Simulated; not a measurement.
# Ba2ClF3: the cost of one run

Program: an electronic-structure code. Level of theory: DFT PBE, scalar-relativistic, plane waves, PAW. These are calculated values, not measurements.

1 further run of the same task is left out (set aside as unsound or not needed).

### 1 Starting point

The structure is trigonal, space group P-3m1 (No. 164). Conventional cell: a = 4.471 Å, b = 4.471 Å, c = 7.456 Å, α = 90.00°, β = 90.00°, γ = 120.00°. Around Ba (site symmetry 3m) lie 7 F at 2.59 to 2.99 Å and 3 Cl at 3.41 Å. Cl (site symmetry -3m) is surrounded by 6 Ba at 3.41 Å. Around F (site symmetry -3m) lie 6 F at 2.86 Å and 6 Ba at 2.99 Å. Around F (site symmetry 3m) lie 4 Ba at 2.59 to 2.74 Å.

Structure file:

```cif
data_structure
_symmetry_space_group_name_H-M 'P 1'
_symmetry_Int_Tables_number 1
_cell_length_a 4.4705
_cell_length_b 4.4705
_cell_length_c 7.4561
_cell_angle_alpha 90.000
_cell_angle_beta 90.000
_cell_angle_gamma 120.000
_cell_volume 129.05
loop_
_atom_site_label
_atom_site_type_symbol
_atom_site_fract_x
_atom_site_fract_y
_atom_site_fract_z
_atom_site_occupancy
Ba1 Ba 0.66667 0.33333 0.20170 1
Ba2 Ba 0.33333 0.66667 0.79830 1
Cl1 Cl 0.00000 0.00000 0.50000 1
F1 F 0.00000 0.00000 0.00000 1
F2 F 0.66667 0.33333 0.83426 1
F3 F 0.33333 0.66667 0.16574 1
```

It goes back to an entry of the Materials Project, which need not be the stable form.

This cell was relaxed beforehand with the same method: volume 21.51 Å³/atom, gap on the mesh 5.83 eV.

### 2 Zero of energy

The reference gives a free energy of -15416.5241 eV, pressure -0.01 GPa, largest force 0.000 eV/Å and gap on the mesh 5.83 eV. It was computed beforehand with the settings of the runs below.

### 3 The scan: freezing in a mode

Mode 17 of the phonon run on this cell, counted from the lowest, is frozen in: each atom moves by x times its row below, so x is the largest displacement.

```
atom      ux      uy     uz
 Ba1  -0.060  -0.060  0.000
 Ba2  -0.060  -0.060  0.000
 Cl3  -0.036  -0.036  0.000
  F4  -0.476  -0.476  0.000
  F5   0.707   0.707  0.000
  F6   0.707   0.707  0.000
```

### 4 Point x = -0.200 Å

The input, input.yaml:

```yaml
crystal:
  lattice:
    - [4.4705350517, 0.0, 0.0]
    - [-2.2352675259, 3.8715969233, 0.0]
    - [0.0, 0.0, 7.4561312825]
  atoms:
    - { symbol: Ba, position: [0.6709239405, 0.336449874, 0.2017017534] }
    - { symbol: Ba, position: [0.3375906071, 0.6697832074, 0.7982982466] }
    - { symbol: Cl, position: [0.002515396, 0.0018413977, 0.5] }
    - { symbol: F, position: [0.0335564391, 0.0245650183, 0.0] }
    - { symbol: F, position: [0.6167686093, 0.2968054202, 0.8342589035] }
    - { symbol: F, position: [0.283435276, 0.6301387535, 0.1657410965] }
basis:
  ecutwfc: 420
kpoints:
  mp_grid: { grid: [6, 6, 4] }
hamiltonian:
  xc: pbe
scf:
  occupations: { method: gaussian, width: 0.05 }
output:
  forces: true
  stress: true
  eigenvalues: true
```

On the command line:

```sh
> dft run input.yaml --threads 2 --pin off --max-ram 5120MiB --backend cpu --events-out ev --progress --plain --runs-dir out
```

What time and memory should one allow on 2 threads of Arm Neoverse V2, shared host?

About 13 s, with a peak of 0.48 GiB.
